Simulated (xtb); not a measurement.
**GFN1-xTB run of C3H9ClO3Sn (SnCl(OMe)3)**

We compute a structure relaxation of C3H9ClO3Sn (SnCl(OMe)3). 

Program for the calculation: xtb 6.7.1.

6 further runs of the same task are left out: 6 set aside as unsound or not needed.

**1. The molecule**

The species is C3H9ClO3Sn (17 atoms), meant as a singlet with charge 0. SMILES: `C[O][Sn]([Cl])([O]C)[O]C`. The shape comes from GFN2-xTB, which is rough for such elements, and wasn't checked as a minimum. This is one conformer, not always the lowest. The run starts from this shape.

Bond lengths: Sn1–Cl2 2.315 Å, Sn1–O3 2.026 Å, O3–C4 1.402 Å, Sn1–O8 2.025 Å, O8–C9 1.402 Å, Sn1–O13 2.025 Å, O13–C14 1.402 Å, C4–H5 1.092 Å, C4–H6 1.093 Å, C4–H7 1.091 Å, C9–H10 1.093 Å, C9–H11 1.093 Å, C9–H12 1.092 Å, C14–H15 1.092 Å, C14–H16 1.093 Å, C14–H17 1.091 Å. Some angles: Cl2–Sn1–O3 108.6°, Cl2–Sn1–O8 108.9°, Cl2–Sn1–O13 108.9°, O3–Sn1–O8 110.3°, O3–Sn1–O13 110.3°, O8–Sn1–O13 109.8°, Sn1–O3–C4 124.1°, Sn1–O8–C9 124.2°, Sn1–O13–C14 124.1°, O3–C4–H5 112.1°.

**2. A structure relaxation at GFN1-xTB**

Contents of .CHRG:

```
0
```

Contents of .UHF:

```
0
```

Contents of start.xyz:

```xyz
17
SnCl(OMe)3
Sn     0.00518    -0.00708     0.42664
Cl     0.01833     0.00123     2.74200
O      1.92098    -0.02213    -0.23094
C      2.76158    -1.14311    -0.17690
H      2.99440    -1.43246     0.85052
H      3.68279    -0.82920    -0.67470
H      2.34786    -1.99995    -0.71160
O     -0.95063     1.65344    -0.22966
C     -0.39930     2.94204    -0.20370
H     -0.23976     3.30028     0.81620
H     -1.14401     3.57746    -0.69037
H      0.53608     3.00634    -0.76267
O     -0.97149    -1.65981    -0.21817
C     -2.36679    -1.79637    -0.22195
H     -2.77879    -1.82642     0.78939
H     -2.55520    -2.75574    -0.71107
H     -2.86123    -1.00852    -0.79301
```

On the command line:

```console
$ xtb --gfn 1 --opt vtight --parallel 1 -- start.xyz > run.log 2> xtb.err
```

What it wrote:

```text
* xtb version 6.7.1
[...]
          :  # basis functions                  62          :
[...]
          :  # electrons                        50          :
[...]
          :  Hamiltonian                  GFN1-xTB          :
[...]
          :  net charge                          0          :
          :  unpaired electrons                  0          :
[...]
   *** convergence criteria satisfied after 10 iterations ***
[...]
   *** GEOMETRY OPTIMIZATION CONVERGED AFTER 42 ITERATIONS ***
[...]
   *** convergence criteria satisfied after 3 iterations ***
[...]
         ::                     SUMMARY                     ::
         :::::::::::::::::::::::::::::::::::::::::::::::::::::
         :: total energy             -32.051329940380 Eh    ::
         :: gradient norm              0.000074293283 Eh/a0 ::
         :: HOMO-LUMO gap              3.256505323971 eV    ::
         ::.................................................::
         :: SCC energy               -32.227310686099 Eh    ::
         :: -> electrostatic           0.109539415335 Eh    ::
         :: repulsion energy           0.182585051848 Eh    ::
         :: dispersion energy         -0.006604306129 Eh    ::
         :: halogen bond corr.         0.000000000000 Eh    ::
         :: add. restraining           0.000000000000 Eh    ::
         :: total charge               0.000000000000 e     ::
         :::::::::::::::::::::::::::::::::::::::::::::::::::::
[...]
        25        2.0000           -0.4576314             -12.4528 (HOMO)
        26                         -0.3379570              -9.1963 (LUMO)
[...]
     #   Z sym  total        # sym  WBO       # sym  WBO       # sym  WBO
 ---------------------------------------------------------------------------
     1  50 Sn   2.895 --     2 Cl   0.733     3 O    0.732    13 O    0.731
                             8 O    0.731
     2  17 Cl   1.260 --     1 Sn   0.733     8 O    0.165    13 O    0.165
                             3 O    0.164
     3   8 O    2.145 --     4 C    0.967     1 Sn   0.732     2 Cl   0.164
                            13 O    0.105     8 O    0.105
     4   6 C    3.917 --     7 H    0.989     5 H    0.989     3 O    0.967
                             6 H    0.962
     5   1 H    1.012 --     4 C    0.989
     6   1 H    1.005 --     4 C    0.962
     7   1 H    1.010 --     4 C    0.989
     8   8 O    2.145 --     9 C    0.967     1 Sn   0.731     2 Cl   0.165
                             3 O    0.105    13 O    0.105
[...]
          | TOTAL ENERGY              -32.051329940380 Eh   |
          | GRADIENT NORM               0.000074293283 Eh/α |
          | HOMO-LUMO GAP               3.256505323971 eV   |
           -------------------------------------------------
[...]
```

Standard error:

```text
normal termination of xtb
```

It also wrote xtbopt.xyz:

```text
17
 energy: -32.051329940380 gnorm: 0.000074293283 xtb: 6.7.1
Sn          -0.00697725230063       -0.00438234452891        0.98642670981010
Cl          -0.02049818443236        0.00425039751355        3.28201205157517
O            1.84023366442185        0.00856581149839        0.32523465156309
C            2.52056520966175       -1.04080889098486       -0.29261439886059
H            2.75220573337258       -1.84555471316593        0.41529431401366
H            3.46335874009098       -0.63354959546320       -0.68052585934080
H            1.95415455684473       -1.46094633711798       -1.13070530018369
O           -0.93482293756506        1.57790794672099        0.28979056966030
C           -0.35216195278262        2.69894194910498       -0.30144864822769
H            0.18159923135605        3.31292975459653        0.43391476117765
H           -1.16413921958061        3.29772141175210       -0.73434316816611
H            0.34236904904211        2.42658452558790       -1.10347609728935
O           -0.91565685549118       -1.60415217853403        0.30555969057233
C           -2.16249697965036       -1.65736764928522       -0.31786060556256
H           -2.97774450034074       -1.47184913916936        0.39165538177665
H           -2.27835427766448       -2.66912744610574       -0.72789471482670
H           -2.24163402498205       -0.93916350241909       -1.14100933769082
```

Wall time 0.93 s (1 thread of Intel Xeon at 2.70GHz, shared host).

Step by step:

```csv
step,energy from the first frame kept (eV)
0,0.0000
2,-0.0777
4,-0.0833
6,-0.0852
8,-0.0878
10,-0.0902
12,-0.0923
14,-0.0947
16,-0.0982
18,-0.1011
20,-0.1014
22,-0.1043
24,-0.1047
26,-0.1049
28,-0.1054
30,-0.1060
32,-0.1060
34,-0.1063
36,-0.1063
38,-0.1064
40,-0.1064
41,-0.1064
```

After the run. Bond lengths: Sn1–Cl2 2.296 Å, Sn1–O3 1.962 Å, O3–C4 1.395 Å, Sn1–O8 1.962 Å, O8–C9 1.395 Å, Sn1–O13 1.962 Å, O13–C14 1.395 Å, C4–H5 1.097 Å, C4–H6 1.098 Å, C4–H7 1.095 Å, C9–H10 1.097 Å, C9–H11 1.098 Å, C9–H12 1.095 Å, C14–H15 1.097 Å, C14–H16 1.098 Å, C14–H17 1.095 Å. Some angles: Cl2–Sn1–O3 110.0°, Cl2–Sn1–O8 110.4°, Cl2–Sn1–O13 110.3°, O3–Sn1–O8 108.7°, O3–Sn1–O13 108.9°, O8–Sn1–O13 108.4°, Sn1–O3–C4 127.1°, Sn1–O8–C9 126.9°, Sn1–O13–C14 126.9°, O3–C4–H5 111.7°.

**3. Results**

Level: GFN1-xTB.

```
               quantity          value
total energy at the end   -32.05133 Eh
          dipole moment         1.74 D
            HOMO energy      -12.45 eV
            LUMO energy       -9.20 eV
          HOMO–LUMO gap        3.26 eV
      dispersion energy  -17.34 kJ/mol
```

At the final geometry: Bond lengths: Sn1–Cl2 2.296 Å, Sn1–O3 1.962 Å, O3–C4 1.395 Å, Sn1–O8 1.962 Å, O8–C9 1.395 Å, Sn1–O13 1.962 Å, O13–C14 1.395 Å, C4–H5 1.097 Å, C4–H6 1.098 Å, C4–H7 1.095 Å, C9–H10 1.097 Å, C9–H11 1.098 Å, C9–H12 1.095 Å, C14–H15 1.097 Å, C14–H16 1.098 Å, C14–H17 1.095 Å. Some angles: Cl2–Sn1–O3 110.0°, Cl2–Sn1–O8 110.4°, Cl2–Sn1–O13 110.3°, O3–Sn1–O8 108.7°, O3–Sn1–O13 108.9°, O8–Sn1–O13 108.4°, Sn1–O3–C4 127.1°, Sn1–O8–C9 126.9°, Sn1–O13–C14 126.9°, O3–C4–H5 111.7°. The optimisation took 42 steps and changed the energy by -0.106 eV.
